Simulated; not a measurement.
# SrGaTeO6 (element-swapped structure): how the settings move a single-point run

How sensitive is a single-point run of SrGaTeO6 (element-swapped structure) to its settings? A reference run comes first, then four runs with altered input.

Program: an electronic-structure code. Level of theory: reference: DFT r2SCAN, plane waves, PAW, scalar-relativistic, no spin polarisation. These are calculated values, not measurements.

## 1. The system as given

The structure is trigonal, space group P312 (No. 149). Conventional cell: a = 5.133 Å, b = 5.133 Å, c = 5.476 Å, α = 90.00°, β = 90.00°, γ = 120.00°. Around Sr (site symmetry 32) lie 6 O at 2.58 Å. Around O (site symmetry 1) lie 1 Ga at 1.90 Å and 1 Te at 1.93 Å and 1 Sr at 2.58 Å. Around Ga (site symmetry 32) lie 6 O at 1.90 Å. Te (site symmetry 32) is surrounded by 6 O at 1.93 Å.

Coordinates:

```cif
data_structure
_symmetry_space_group_name_H-M 'P 1'
_symmetry_Int_Tables_number 1
_cell_length_a 5.1330
_cell_length_b 5.1330
_cell_length_c 5.4757
_cell_angle_alpha 90.000
_cell_angle_beta 90.000
_cell_angle_gamma 60.000
_cell_volume 124.94
loop_
_atom_site_label
_atom_site_type_symbol
_atom_site_fract_x
_atom_site_fract_y
_atom_site_fract_z
_atom_site_occupancy
Sr1 Sr 0.00000 0.00000 0.00000 1
O1 O 0.38000 0.62500 0.31110 1
O2 O 0.99500 0.38000 0.31110 1
O3 O 0.62500 0.99500 0.31110 1
O4 O 0.99500 0.62500 0.68890 1
O5 O 0.62500 0.38000 0.68890 1
O6 O 0.38000 0.99500 0.68890 1
Ga1 Ga 0.66670 0.66660 0.50000 1
Te1 Te 0.33330 0.33340 0.50000 1
```

## 2. Baseline

input.yaml reads:

```yaml
crystal:
  lattice:
    - [2.56648, 4.445274, 0.0]
    - [-2.56648, 4.445274, 0.0]
    - [0.0, 0.0, 5.475734]
  atoms:
    - { symbol: Sr, position: [0.0, 0.0, 0.0] }
    - { symbol: O, position: [0.38, 0.625, 0.3111] }
    - { symbol: O, position: [0.995, 0.38, 0.3111] }
    - { symbol: O, position: [0.625, 0.995, 0.3111] }
    - { symbol: O, position: [0.995, 0.625, 0.6889] }
    - { symbol: O, position: [0.625, 0.38, 0.6889] }
    - { symbol: O, position: [0.38, 0.995, 0.6889] }
    - { symbol: Ga, position: [0.6667, 0.6666, 0.5] }
    - { symbol: Te, position: [0.3333, 0.3334, 0.5] }
  symmetry: { tolerance: 0.0003 }
kpoints:
  mp_grid: { grid: [4, 4, 4], shift: [0, 0, 0] }
magnetization:
  spin_polarized: false
scf:
  occupations: { method: methfessel_paxton, width: 0.0223 }
hamiltonian:
  pseudopotentials: { kind: paw }
  xc: r2scan
basis:
  ecutwfc: 500
output:
  forces: true
  stress: true
  eigenvalues: true
```

Run with:

```console
> dft run input.yaml --threads 1 --pin off --max-ram 2560MiB --backend cpu --events-out ev --progress --plain --runs-dir out
```

The log of the run (excerpt; [...] marks lines left out):

```text
Warning: the atoms were moved onto the symmetric positions of the space group found under crystal.symmetry.tolerance 3.0e-4 (fractional; no operation is sought that the atoms, as they stand in a round, miss by more than twice it, and no atom is moved by as much as it), and the run uses [...]
Warning: RAYON_NUM_THREADS=1 ignored (pool sized by the plan → 1); use --threads N
[...]
Pseudopotentials: kind: paw
Pseudopotential: Sr, paw, valence charge 10, recommended cutoff 500 eV (meta_gga), Sr.paw
Pseudopotential: O, paw, valence charge 6, recommended cutoff 500 eV (meta_gga), O.paw
Pseudopotential: Ga, paw, valence charge 13, recommended cutoff 500 eV (meta_gga), Ga.paw
Pseudopotential: Te, paw, valence charge 16, recommended cutoff 500 eV (meta_gga), Te.paw
Functional definition: r2SCAN
[...]
Crystal: 9 atoms, lattice volume = 124.942 Å³
Basis set: ecut = 500 eV, 3187 PW (Γ), exchange–correlation on 160×160×160 points (64 copies of the dense FFT grid, shifted against one another)
Bands: 47, of which v1, the nominal top of the filled ones, is band 38 counted from 1 (37 counted from 0)
Symmetry: 6 space group operations
Space group: P312 (ITA 149), of the structure as read, at distance tolerance 1.5e-3 Å
k-points: 13 of 64 (time reversal used)
[...]
SCF iter   1: F=—  HF=-17751.293714 eV  |F-HF|=—  |Δ(HF+E_count)|=         —  Δρ=9.81e-3  dr2=7.49e-2  dr2_τ=4.16e-1  ethr=1.77e-3  ⟨swp⟩=8.2  Hψ=3022  notcnv=0  defer=3
[...]
SCF iter  12: F=-17751.501186 eV  HF=-17751.501186 eV  |F-HF|=8.91e-9  |Δ(HF+E_count)|=   3.07e-8  S|Δr|=    0.00e0  Δρ=3.37e-6  dr2=9.77e-9  dr2_τ=8.56e-10  ethr=1.33e-10  ⟨swp⟩=10.6  Hψ=3039  notcnv=0
[...]
SCF converged after 12 iterations
Stability not checked: this state was not tested for a lower state beside it, because cold or Methfessel-Paxton smearing, or corrected tetrahedra, fill the levels in a way that the test cannot read (fill_not_monotonic; see scf.lower_state_search)
Free energy (F): -17751.501186 eV
[...]
E sigma→0 (E₀):  -17751.500630 eV
Entropy (-TS):   -0.002226 eV (-0.247 meV/atom)
Fermi energy:    5.619957 eV
[...]
--- Forces (eV/Å), atoms counted from 1 ---
  atom   1  Sr    -0.00000000     0.00000000     0.00000000
  atom   2  O     -0.45685307    -1.31781128    -1.11535052
  atom   3  O      1.36968458     0.26325928    -1.11535052
  atom   4  O     -0.91283151     1.05455200    -1.11535052
  atom   5  O      0.91283151     1.05455200     1.11535052
  atom   6  O      0.45685307    -1.31781128     1.11535052
  atom   7  O     -1.36968458     0.26325928     1.11535052
  atom   8  Ga     0.00000000     0.00000000    -0.00000000
[...]
--- Stress (GPa, compression-positive) ---
        3.824600      -0.000000      -0.000000
       -0.000000       3.824600       0.000000
       -0.000000       0.000000       5.112226
  P = ⅓ Tr σ = 4.2538 GPa (42.538 kbar)
--- Band table (eV; the first three rows and the last of 13) ---
[...]
```

It took 23 s on 1 thread of Arm Neoverse V2, shared host; peak memory 0.63 GiB.

## 3. Changing settings: dispersion d3bjatm

input.yaml, as its differences from that of step 2:

```diff
@@ -25,2 +25,3 @@
   xc: r2scan
+  dispersion: d3bjatm
 basis:
```

Run with:

```console
> dft run input.yaml --threads 1 --pin off --max-ram 2560MiB --backend cpu --events-out ev --progress --plain --runs-dir out
```

The log of the run (excerpt; [...] marks lines left out):

```text
Warning: the atoms were moved onto the symmetric positions of the space group found under crystal.symmetry.tolerance 3.0e-4 (fractional; no operation is sought that the atoms, as they stand in a round, miss by more than twice it, and no atom is moved by as much as it), and the run uses [...]
Warning: RAYON_NUM_THREADS=1 ignored (pool sized by the plan → 1); use --threads N
[...]
[... 6 set-up lines as earlier in the session ...]
[...]
Crystal: 9 atoms, lattice volume = 124.942 Å³
Basis set: ecut = 500 eV, 3187 PW (Γ), exchange–correlation on 160×160×160 points (64 copies of the dense FFT grid, shifted against one another)
[...]
SCF converged after 12 iterations
Stability not checked: this state was not tested for a lower state beside it, because cold or Methfessel-Paxton smearing, or corrected tetrahedra, fill the levels in a way that the test cannot read (fill_not_monotonic; see scf.lower_state_search)
Free energy (F): -17752.185770 eV
[...]
E sigma→0 (E₀):  -17752.185213 eV
Entropy (-TS):   -0.002226 eV (-0.247 meV/atom)
Fermi energy:    5.619957 eV
[...]
--- Forces (eV/Å), atoms counted from 1 ---
  atom   1  Sr    -0.00000000     0.00000000     0.00000000
  atom   2  O     -0.45705398    -1.31758411    -1.11634562
  atom   3  O      1.36958830     0.26297169    -1.11634562
  atom   4  O     -0.91253432     1.05461241    -1.11634562
  atom   5  O      0.91253432     1.05461241     1.11634562
  atom   6  O      0.45705398    -1.31758411     1.11634562
  atom   7  O     -1.36958830     0.26297169     1.11634562
  atom   8  Ga    -0.00000000     0.00000000    -0.00000000
[...]
--- Stress (GPa, compression-positive) ---
        3.049545      -0.000000      -0.000000
       -0.000000       3.049545       0.000000
       -0.000000       0.000000       4.338984
  P = ⅓ Tr σ = 3.4794 GPa (34.794 kbar)
--- Band table (eV; the first three rows and the last of 13) ---
[...]
```

Run time: 24 s. Hardware: 1 thread of Arm Neoverse V2, shared host; peak memory 0.64 GiB.

The energy moves by -76.1 meV/atom, nearly all of it the dispersion term itself (-76.1 meV/atom); that offset belongs to the model and is no gain or loss of stability; the pressure goes from 4.3 to 3.5 GPa.

## 4. Changing settings: accuracy low

input.yaml, as its differences from that of step 2:

```diff
@@ -31 +31,6 @@
   eigenvalues: true
+  write_density: true
+  write_potential: true
+  elf: true
+  volumetric_format: npy
+accuracy: low
```

Run with:

```console
> dft run input.yaml --threads 1 --pin off --max-ram 2560MiB --backend cpu --events-out ev --progress --plain --runs-dir out
```

The log of the run (excerpt; [...] marks lines left out):

```text
Warning: the atoms were moved onto the symmetric positions of the space group found under crystal.symmetry.tolerance 3.0e-4 (fractional; no operation is sought that the atoms, as they stand in a round, miss by more than twice it, and no atom is moved by as much as it), and the run uses [...]
settings of this run that can trade accuracy for cost: accuracy: low. Do not mix this run's numbers with those of runs without the same settings; the input reference describes each key
Warning: RAYON_NUM_THREADS=1 ignored (pool sized by the plan → 1); use --threads N
[...]
[... 6 set-up lines as earlier in the session ...]
[...]
Crystal: 9 atoms, lattice volume = 124.942 Å³
[...]
Free energy (F): -17751.501217 eV
[...]
E sigma→0 (E₀):  -17751.500660 eV
Entropy (-TS):   -0.002226 eV (-0.247 meV/atom)
Fermi energy:    5.619960 eV
[...]
--- Forces (eV/Å), atoms counted from 1 ---
  atom   1  Sr    -0.00000000     0.00000000     0.00000000
  atom   2  O     -0.45685018    -1.31778489    -1.11531761
  atom   3  O      1.36966028     0.26324859    -1.11531761
  atom   4  O     -0.91281010     1.05453630    -1.11531761
  atom   5  O      0.91281010     1.05453630     1.11531761
  atom   6  O      0.45685018    -1.31778489     1.11531761
  atom   7  O     -1.36966028     0.26324859     1.11531761
  atom   8  Ga     0.00000000     0.00000000    -0.00000000
[...]
--- Stress (GPa, compression-positive) ---
        3.824581      -0.000000      -0.000000
       -0.000000       3.824581       0.000000
       -0.000000       0.000000       5.112224
  P = ⅓ Tr σ = 4.2538 GPa (42.538 kbar)
--- Band table (eV; the first three rows and the last of 13) ---
[...]
settings of this run that can trade accuracy for cost: accuracy: low. Do not mix this run's numbers with those of runs without the same settings; the input reference describes each key
```

Wall time 26 s (1 thread of Arm Neoverse V2, shared host); peak memory 0.49 GiB.

Changing the accuracy level hardly moves the energy: 0.0 meV/atom.

## 5. Changing settings: n_extra_bands 1, dispersion d4

input.yaml, as its differences from that of step 2:

```diff
@@ -22,2 +22,3 @@
   occupations: { method: methfessel_paxton, width: 0.0223 }
+  n_extra_bands: 1
 hamiltonian:
@@ -25,2 +26,3 @@
   xc: r2scan
+  dispersion: d4
 basis:
@@ -31 +33,5 @@
   eigenvalues: true
+  write_density: true
+  write_potential: true
+  elf: true
+  volumetric_format: npy
```

Run with:

```console
> dft run input.yaml --threads 1 --pin off --max-ram 2560MiB --backend cpu --events-out ev --progress --plain --runs-dir out
```

The log of the run (excerpt; [...] marks lines left out):

```text
Warning: the atoms were moved onto the symmetric positions of the space group found under crystal.symmetry.tolerance 3.0e-4 (fractional; no operation is sought that the atoms, as they stand in a round, miss by more than twice it, and no atom is moved by as much as it), and the run uses [...]
Warning: RAYON_NUM_THREADS=1 ignored (pool sized by the plan → 1); use --threads N
scf.n_extra_bands = 1 over 38 filled bands (N_el = 75.0): the run solves 39 bands
[...]
[... 6 set-up lines as earlier in the session ...]
[...]
Crystal: 9 atoms, lattice volume = 124.942 Å³
[...]
SCF converged after 12 iterations
Stability not checked: this state was not tested for a lower state beside it, because cold or Methfessel-Paxton smearing, or corrected tetrahedra, fill the levels in a way that the test cannot read (fill_not_monotonic; see scf.lower_state_search)
Free energy (F): -17752.252376 eV
[...]
E sigma→0 (E₀):  -17752.251819 eV
Entropy (-TS):   -0.002226 eV (-0.247 meV/atom)
Fermi energy:    5.619959 eV
[...]
--- Forces (eV/Å), atoms counted from 1 ---
  atom   1  Sr    -0.00000000     0.00000000     0.00000000
  atom   2  O     -0.45610455    -1.31712732    -1.11304896
  atom   3  O      1.36871800     0.26356553    -1.11304896
  atom   4  O     -0.91261345     1.05356179    -1.11304896
  atom   5  O      0.91261345     1.05356179     1.11304896
  atom   6  O      0.45610455    -1.31712732     1.11304896
  atom   7  O     -1.36871800     0.26356553     1.11304896
  atom   8  Ga    -0.00000000    -0.00000000    -0.00000000
[...]
--- Stress (GPa, compression-positive) ---
        2.862321      -0.000000      -0.000000
       -0.000000       2.862321       0.000000
       -0.000000       0.000000       4.130047
  P = ⅓ Tr σ = 3.2849 GPa (32.849 kbar)
--- Band table (eV; the first three rows and the last of 13) ---
[...]
```

Wall time 28 s (1 thread of Arm Neoverse V2, shared host); peak memory 0.62 GiB.

The energy moves by -83.5 meV/atom, nearly all of it the dispersion term itself (-83.5 meV/atom); that offset belongs to the model and is no gain or loss of stability; the pressure goes from 4.3 to 3.3 GPa.

## 6. A run with other settings

input.yaml, as its differences from that of step 2:

```diff
@@ -17,3 +17,3 @@
 kpoints:
-  mp_grid: { grid: [4, 4, 4], shift: [0, 0, 0] }
+  mp_grid: { grid: [1, 1, 1], shift: [0, 0, 0] }
 magnetization:
```

Run with:

```console
> dft run input.yaml --threads 1 --pin off --max-ram 2560MiB --backend cpu --events-out ev --progress --plain --runs-dir out
```

The log of the run (excerpt; [...] marks lines left out):

```text
Warning: the atoms were moved onto the symmetric positions of the space group found under crystal.symmetry.tolerance 3.0e-4 (fractional; no operation is sought that the atoms, as they stand in a round, miss by more than twice it, and no atom is moved by as much as it), and the run uses [...]
Warning: RAYON_NUM_THREADS=1 ignored (pool sized by the plan → 1); use --threads N
[...]
[... 6 set-up lines as earlier in the session ...]
[...]
Crystal: 9 atoms, lattice volume = 124.942 Å³
Basis set: ecut = 500 eV, 3187 PW (Γ), exchange–correlation on 160×160×160 points (64 copies of the dense FFT grid, shifted against one another)
[...]
SCF converged after 19 iterations
Stability not checked: this state was not tested for a lower state beside it, because cold or Methfessel-Paxton smearing, or corrected tetrahedra, fill the levels in a way that the test cannot read (fill_not_monotonic; see scf.lower_state_search)
Free energy (F): -17750.452916 eV
[...]
E sigma→0 (E₀):  -17750.450616 eV
Entropy (-TS):   -0.009201 eV (-1.022 meV/atom)
Fermi energy:    5.655384 eV
[...]
--- Forces (eV/Å), atoms counted from 1 ---
  atom   1  Sr    -0.00000000     0.00000000    -0.00000000
  atom   2  O     -1.11512322    -1.43296349    -1.12941728
  atom   3  O      1.79854439    -0.24924330    -1.12941728
  atom   4  O     -0.68342117     1.68220678    -1.12941728
  atom   5  O      0.68342117     1.68220678     1.12941728
  atom   6  O      1.11512322    -1.43296349     1.12941728
  atom   7  O     -1.79854439    -0.24924330     1.12941728
  atom   8  Ga    -0.00000000    -0.00000000    -0.00000000
[...]
--- Stress (GPa, compression-positive) ---
        2.586132       0.000000      -0.000000
        0.000000       2.586132       0.000000
       -0.000000       0.000000       3.779826
  P = ⅓ Tr σ = 2.9840 GPa (29.840 kbar)
--- Band table (eV) ---
[...]
```

It took 7.2 s on 1 thread of Arm Neoverse V2, shared host; peak memory 0.59 GiB.

## 7. Can this result be trusted?

The program finished normally, with warnings (structure snapped to symmetry). Its log warns: «the atoms were moved onto the symmetric positions of the space group found under crystal.symmetry.tolerance 3.0e-4 (fractional; no operation is sought that the atoms ...»

The suspect setting: kpoints.mp_grid.grid is [1, 1, 1]. The zone is sampled at a single point, which suits only large cells or molecules.

The way back: set kpoints.mp_grid.grid to [4, 4, 4].

Changing the k-point mesh moves the energy by +116.5 meV/atom, and the pressure goes from 4.3 to 3.0 GPa and the largest force goes from 1.79 to 2.14 eV/Å. Sampling errors of the energy have no fixed sign. Cost: 19 SCF cycles against 12, 7.2 s against 23 s.

## 8. Comparison

```csv
run,ending,energy change,pressure (GPa),gap (eV),force (eV/Å),cycles,time
reference,converged,0,4.3,0.00,1.79,12,23 s
1: dispersion d3bjatm,converged,-76.1 meV/atom (offset of the dispersion model),3.5,0.00,1.79,12,24 s
2: accuracy low,converged,0.0 meV/atom,4.3,0.00,1.79,12,26 s
"3: n_extra_bands 1, dispersion d4",converged,-83.5 meV/atom (offset of the dispersion model),3.3,0.00,1.78,12,28 s
"4: mp_grid.grid [1, 1, 1]",converged,+116.5 meV/atom,3.0,0.00,2.14,19,7.2 s
```

Times don't compare one to one where runs were asked for different outputs or read a saved state (see the inputs); cycles may leave out searches for a lower state.

Residual by cycle in the longest SCF loop of each run; runs are numbered as in the table. The quantity is the density residual dr2, in eV.

```csv
cycle,reference,run 1,run 2,run 3,run 4
1,0.0749,0.0749,0.0749,0.0754,0.219
3,0.00568,0.00568,0.00568,0.00574,0.0349
4,0.00252,0.00252,0.00252,0.00255,0.0289
6,1.3e-4,1.3e-4,1.3e-4,1.2e-4,0.00842
8,4.3e-6,4.3e-6,4.3e-6,4.2e-6,0.00484
9,2.6e-6,2.6e-6,2.6e-6,2.5e-6,0.00315
11,5.8e-7,5.8e-7,5.8e-7,5.9e-7,0.00188
12,9.8e-9,9.8e-9,9.8e-9,1.3e-8,0.00172
14,-,-,-,-,0.00104
16,-,-,-,-,6.9e-6
17,-,-,-,-,1.4e-6
19,-,-,-,-,2.5e-8
```

Of the converged runs whose energies compare with the reference's, «mp_grid.grid [1, 1, 1]» moves the energy most (+116.5 meV/atom).

Caveats on the reference run: it is run without spin, though an odd electron count or open d shells could carry moments; its mesh is coarse for a cell with so small a gap or none; the cell is far from equilibrium (4 GPa, forces up to 1.8 eV/Å), so its values aren't those of the relaxed material; the structure is made up and not relaxed.
